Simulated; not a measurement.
# BaZn: the cost of one run

Method: DFT PBE, scalar-relativistic, plane waves, PAW.

## Step 1: The starting structure

Symmetry: Pm-3m, No. 221, cubic system. The conventional cell has a = 4.079 Å, b = 4.079 Å, c = 4.079 Å, α = 90.00°, β = 90.00°, γ = 90.00°. Ba (site symmetry m-3m) has 8 Zn at 3.53 Å as nearest neighbours. Zn (site symmetry m-3m) is surrounded by 8 Ba at 3.53 Å.

As a file:

```
Ba Zn
1.0
     8.15703    0.00000    0.00000
     0.00000   -8.15703    0.00000
     0.00000    0.00000   -8.15703
Ba Zn
8 8
Direct
  0.00000 0.50000 0.50000
  0.00000 0.50000 0.00000
  0.00000 0.00000 0.50000
  0.00000 0.00000 0.00000
  0.50000 0.50000 0.50000
  0.50000 0.50000 0.00000
  0.50000 0.00000 0.50000
  0.50000 0.00000 0.00000
  0.25000 0.25000 0.25000
  0.25000 0.25000 0.75000
  0.25000 0.75000 0.25000
  0.25000 0.75000 0.75000
  0.75000 0.25000 0.25000
  0.75000 0.25000 0.75000
  0.75000 0.75000 0.25000
  0.75000 0.75000 0.75000
```

It goes back to an entry of the Materials Project, which need not be the stable form.

The cell is taken as given, not relaxed at this level.

## Step 2: The perfect supercell on the trajectory's mesh

Contents of input.yaml:

```yaml
crystal:
  lattice:
    - [8.15702668, 0.0, 0.0]
    - [0.0, -8.15702668, 0.0]
    - [0.0, 0.0, -8.15702668]
  atoms:
    - { symbol: Ba, position: [0.0, 0.5, 0.5] }
    - { symbol: Ba, position: [0.0, 0.5, 0.0] }
    - { symbol: Ba, position: [0.0, 0.0, 0.5] }
    - { symbol: Ba, position: [0.0, 0.0, 0.0] }
    - { symbol: Ba, position: [0.5, 0.5, 0.5] }
    - { symbol: Ba, position: [0.5, 0.5, 0.0] }
    - { symbol: Ba, position: [0.5, 0.0, 0.5] }
    - { symbol: Ba, position: [0.5, 0.0, 0.0] }
    - { symbol: Zn, position: [0.25, 0.25, 0.25] }
    - { symbol: Zn, position: [0.25, 0.25, 0.75] }
    - { symbol: Zn, position: [0.25, 0.75, 0.25] }
    - { symbol: Zn, position: [0.25, 0.75, 0.75] }
    - { symbol: Zn, position: [0.75, 0.25, 0.25] }
    - { symbol: Zn, position: [0.75, 0.25, 0.75] }
    - { symbol: Zn, position: [0.75, 0.75, 0.25] }
    - { symbol: Zn, position: [0.75, 0.75, 0.75] }
  symmetry: { detect: false }
basis:
  ecutwfc: 420
kpoints:
  mp_grid: { grid: [2, 2, 2], shift: [0.5, 0.5, 0.5] }
hamiltonian:
  xc: pbe
scf:
  occupations: { method: gaussian, width: 0.1 }
output:
  forces: true
  stress: true
  eigenvalues: true
```

Command:

```
$ dft run input.yaml --threads 4 --pin off --max-ram 5120MiB --backend cpu --events-out ev --progress --plain --runs-dir out
```

Q: Estimate wall time and peak memory on 4 threads of an Arm CPU, shared host.

About 12 s, with a peak of 1.3 GiB.
